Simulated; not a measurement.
# MgBr2: the cost of one run

Computed with an electronic-structure code (DFT PBE, scalar-relativistic, plane waves, PAW, unless a step names another level, unless a step's input says otherwise).

1 further run of the same task is left out (it didn't finish).

## (1) The starting structure

It takes space group P-3m1 (No. 164, trigonal). The conventional cell has a = 3.881 Å, b = 3.881 Å, c = 30.060 Å, α = 90.00°, β = 90.00°, γ = 120.00°. Mg (site symmetry -3m) has 6 Br at 2.70 Å as nearest neighbours. Br (site symmetry 3m) has 3 Mg at 2.70 Å as nearest neighbours.

As a file:

```xyz
3
Lattice="3.8808 0.0000 0.0000 -1.9404 3.3608 0.0000 0.0000 0.0000 30.0600" Properties=species:S:1:pos:R:3 pbc="T T F"
Mg    0.0000    0.0000    9.0000
Br    0.0000    2.2406   10.5080
Br    1.9404    1.1203    7.4920
```

It is the end of an earlier relaxation with the same method, from a generated guess; it is a trial structure. At a tolerance of 0.02 Å it has layer group p-3m1 (No. 72); it has 4.35 Å²/atom, an uncorrected energy of -1.51 eV/atom over the elements.

Only a and b are periodic; c spans vacuum, so the box's volume, pressure and space group aren't properties of the sheet.

## (2) Static run: bands, density of states and charges

Contents of input.yaml:

```yaml
crystal:
  lattice:
    - [3.8807620151, 2.94e-07, 0.0]
    - [-1.9403812622, 3.3608383441, 0.0]
    - [0.0, 0.0, 30.0600004]
  atoms:
    - { symbol: Mg, position: [0.0, 0.0, 0.2994011936] }
    - { symbol: Br, position: [0.3333333333, 0.6666666667, 0.3495665502] }
    - { symbol: Br, position: [0.6666666667, 0.3333333333, 0.249235837] }
  periodic: [true, true, false]
basis:
  ecutwfc: 420
kpoints:
  mp_grid: { grid: [6, 6, 1] }
  band_path:
    path:
      - [0.0, 0.0, 0.0]
      - [0.5, 0.0, 0.0]
      - [0.33333333, 0.33333333, 0.0]
      - [0.0, 0.0, 0.0]
    npoints: 14
hamiltonian:
  xc: pbe
scf:
  occupations: { method: gaussian, width: 0.02 }
  n_extra_bands: 7
output:
  forces: true
  stress: true
  eigenvalues: true
  populations: true
  dos: { projected: true, de: 0.02, nscf_kmesh: { grid: [9, 9, 1] } }
  bader: true
  write_density: true
  write_potential: true
  elf: true
  volumetric_format: npy
```

The run is started by

```
> dft run input.yaml --threads 1 --pin off --max-ram 2048MiB --backend cpu --events-out ev --progress --plain --runs-dir out
```

Q: Estimate wall time and peak memory on 1 thread of Arm Neoverse V1, shared host.

About 37 s, with a peak of 0.51 GiB.
